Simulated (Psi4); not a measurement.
**InF3 (SMILES [F][In]([F])[F]): wB97M-V/def2-TZVP (core potential, sweep point 3)**

What is the vertical singlet–triplet gap of InF3 at wB97M-V/def2-TZVP (core potential, sweep point 3)? 

The results are computed with Psi4 1.11.

4 further runs of the same task are left out: 4 set aside as unsound or not needed.

## 1. The structure to begin with

The species is InF3 (4 atoms), meant as a singlet with charge 0. SMILES: `[F][In]([F])[F]`. Geometry: relaxed at PBE0-D4/def2-TZVP.

Bond lengths: F1–In2 1.918 Å, In2–F3 1.918 Å, In2–F4 1.918 Å. Angles: F1–In2–F3 120.0°, F1–In2–F4 120.0°, F3–In2–F4 120.0°.

## 2. A single-point energy at wB97M-V/def2-TZVP (core potential, sweep point 3)

Input file f3in.py:

```python
import psi4

psi4.set_memory('1600 MB')
psi4.set_num_threads(1)
psi4.set_output_file('f3in.out', False)

geom = psi4.geometry("""
0 1
F     -2.46741540    -0.70959216     2.53185506
In     0.02626719    -0.02853486    -0.00963760
F      3.34122476    -1.46850617     0.27155364
F     -0.79557470     2.09268271    -2.83213254
units au
symmetry c1
""")

psi4.set_options(dict(puream=True, scf_type='pk', dft_radial_points=35, dft_spherical_points=110))

e = psi4.energy('wb97m-v/def2-TZVP')
print(f'total energy {e:.8f} hartree = {e * 27.211386:.5f} eV')
for k, v in sorted(psi4.core.scalar_variables().items()):
    print(f'{k:45s} {v:18.10f}')
```

Started as:

```bash
$ python f3in.py
```

f3in.out:

```text
[...]
    !!!  WARNING: ECP capability is in beta. Please check occupations closely.  !!!
[...]
  Running in c1 symmetry.
[...]
  Nuclear repulsion =  195.109742953161657
[...]
  Multiplicity = 1
[...]
  Nalpha       = 24
  Nbeta        = 24
[...]
    Number of basis functions: 143
[...]
   @RKS iter   1:  -489.51327528839522   -1.60459e+00   6.03868e-03 DIIS/ADIIS
[...]
   @RKS iter   8:  -489.76326754566458   -3.14287e-07   6.37132e-07 DIIS
[...]
    Orbital Energies [Eh]
    ---------------------
    Doubly Occupied:
       1A    -24.880372     2A    -24.880328     3A    -24.880149
       4A     -4.888568     5A     -3.292513     6A     -3.278712
       7A     -3.278710     8A     -1.285225     9A     -1.280640
      10A     -1.280511    11A     -0.952720    12A     -0.952708
      13A     -0.952289    14A     -0.939904    15A     -0.939893
      16A     -0.605628    17A     -0.544911    18A     -0.544663
      19A     -0.530947    20A     -0.512405    21A     -0.512087
      22A     -0.511698    23A     -0.501077    24A     -0.500823
[...]
  @RKS Final Energy:  -489.76326754566458
   => Energetics <=
    Nuclear Repulsion Energy =            195.1097429531616569
    One-Electron Energy =               -1142.8471881808611670
    Two-Electron Energy =                 492.6406202841249069
    DFT Exchange-Correlation Energy =     -34.8608717196301541
    Empirical Dispersion Energy =           0.0000000000000000
    VV10 Nonlocal Energy =                  0.1944291175401315
    Total Energy =                       -489.7632675456645757
[...]
 Multipole Moments:
 ------------------------------------------------------------------------------------
     Multipole            Electronic (a.u.)      Nuclear  (a.u.)        Total (a.u.)
 ------------------------------------------------------------------------------------
 L = 1.  Multiply by 2.5417464519 to convert [e a0] to [Debye]
 Dipole X            :          0.0022606           -0.0020947            0.0001658
 Dipole Y            :         -0.0001164            0.0006982            0.0005818
 Dipole Z            :         -0.0017754            0.0006982           -0.0010772
 Magnitude           :                                                    0.0012354
[...]
```

On the terminal:

```text
total energy -489.76326755 hartree = -13327.13732 eV
CURRENT ENERGY                                   -489.7632675457
CURRENT REFERENCE ENERGY                         -489.7632675457
DD SOLVATION ENERGY                                 0.0000000000
DFT FUNCTIONAL TOTAL ENERGY                      -489.7632675457
DFT TOTAL ENERGY                                 -489.7632675457
DFT VV10 ENERGY                                     0.1944291175
DFT XC ENERGY                                     -34.8608717196
GRID ELECTRONS ALPHA                               24.0009035420
GRID ELECTRONS BETA                                24.0009035420
GRID ELECTRONS TOTAL                               48.0018070841
NUCLEAR REPULSION ENERGY                          195.1097429532
ONE-ELECTRON ENERGY                             -1142.8471881809
PCM POLARIZATION ENERGY                             0.0000000000
PE ENERGY                                           0.0000000000
SCF ITERATION ENERGY                             -489.7632675457
SCF ITERATIONS                                      8.0000000000
SCF TOTAL ENERGY                                 -489.7632675457
TWO-ELECTRON ENERGY                               492.6406202841
XC GRID RADIAL POINTS                              35.0000000000
XC GRID SPHERICAL POINTS                          110.0000000000
XC GRID TOTAL POINTS                            15141.0000000000
```

It took 38 s on 1 thread of AMD EPYC 9R14 (Zen 4), shared host; peak memory 1.1 GiB.

## 3. The triplet

Input file run.py:

```python
import psi4

psi4.set_memory('1600 MB')
psi4.set_num_threads(1)
psi4.core.set_output_file('psi4.out', False)

m = psi4.geometry("""
0 3
F     -2.46741540    -0.70959216     2.53185506
In     0.02626719    -0.02853486    -0.00963760
F      3.34122476    -1.46850617     0.27155364
F     -0.79557470     2.09268271    -2.83213254
units au
symmetry c1
""")

psi4.set_options({
    'basis': 'def2-TZVP',
    'reference': 'uks',
    'puream': True,
    'scf_type': 'pk',
    'dft_radial_points': 35,
    'dft_spherical_points': 110,
    'maxiter': 150,
})

e, wfn = psi4.energy('wb97m-v', return_wfn=True)
print(f'total energy {e:.8f} hartree = {e * 27.211386:.5f} eV')
```

Started as:

```bash
$ python run.py
```

psi4.out:

```text
[...]
    !!!  WARNING: ECP capability is in beta. Please check occupations closely.  !!!
[...]
  Running in c1 symmetry.
[...]
  Nuclear repulsion =  195.109742953161657
[...]
  Multiplicity = 3
[...]
  Nalpha       = 25
  Nbeta        = 23
[...]
    Number of basis functions: 143
[...]
   @UKS iter   1:  -489.35403778649021   -1.44535e+00   5.00922e-03 ADIIS/DIIS
[...]
   @UKS iter  20:  -489.53431649382139   -1.93546e-07   9.66543e-07 DIIS
[...]
   @S^2 Observed:                2.012896555E+00
[...]
    Orbital Energies [Eh]
    ---------------------
    Alpha Occupied:
       1A    -24.935673     2A    -24.934875     3A    -24.922657
       4A     -4.858649     5A     -3.253744     6A     -3.252377
       7A     -3.250895     8A     -1.337370     9A     -1.334608
      10A     -1.323537    11A     -0.923595    12A     -0.921145
      13A     -0.919366    14A     -0.918903    15A     -0.918063
      16A     -0.651202    17A     -0.606390    18A     -0.596763
      19A     -0.569956    20A     -0.567500    21A     -0.563895
      22A     -0.555891    23A     -0.547664    24A     -0.547220
      25A     -0.279598
    Alpha Virtual:
[...]
  @UKS Final Energy:  -489.53431649382139
   => Energetics <=
    Nuclear Repulsion Energy =            195.1097429531616569
    One-Electron Energy =               -1142.3417545663255623
    Two-Electron Energy =                 492.2880428806117834
    DFT Exchange-Correlation Energy =     -34.7837630054804947
    Empirical Dispersion Energy =           0.0000000000000000
    VV10 Nonlocal Energy =                  0.1934152442112155
    Total Energy =                       -489.5343164938213931
[...]
 Multipole Moments:
 ------------------------------------------------------------------------------------
     Multipole            Electronic (a.u.)      Nuclear  (a.u.)        Total (a.u.)
 ------------------------------------------------------------------------------------
 L = 1.  Multiply by 2.5417464519 to convert [e a0] to [Debye]
 Dipole X            :          0.0358393           -0.0020947            0.0337445
 Dipole Y            :         -0.0062305            0.0006982           -0.0055322
 Dipole Z            :         -0.0120611            0.0006982           -0.0113629
 Magnitude           :                                                    0.0360335
[...]
```

The script printed:

```text
total energy -489.53431649 hartree = -13320.90725 eV
```

Run time: 86 s. Hardware: 1 thread of AMD EPYC 9R14 (Zen 4), shared host; peak memory 1.1 GiB.

## 4. Summary of results

At wB97M-V/def2-TZVP (core potential, sweep point 3):

| quantity | value |
| --- | --- |
| singlet: total energy | -489.76327 Eh |
| singlet: dipole moment | 0.00 D |
| singlet: HOMO energy | -13.63 eV |
| singlet: LUMO energy | -1.37 eV |
| singlet: HOMO–LUMO gap | 12.26 eV |
| triplet: total energy | -489.53432 Eh |
| triplet: dipole moment | 0.09 D |
| triplet: HOMO energy (highest over α and β) | -7.61 eV |
| triplet: LUMO energy (lowest over α and β) | -7.61 eV |
| triplet: ⟨S²⟩ | 2.013 |
| vertical energy of the triplet above the singlet | 6.230 eV |

In words: At this shape the triplet lies 6.23 eV (144 kcal/mol) above the singlet.
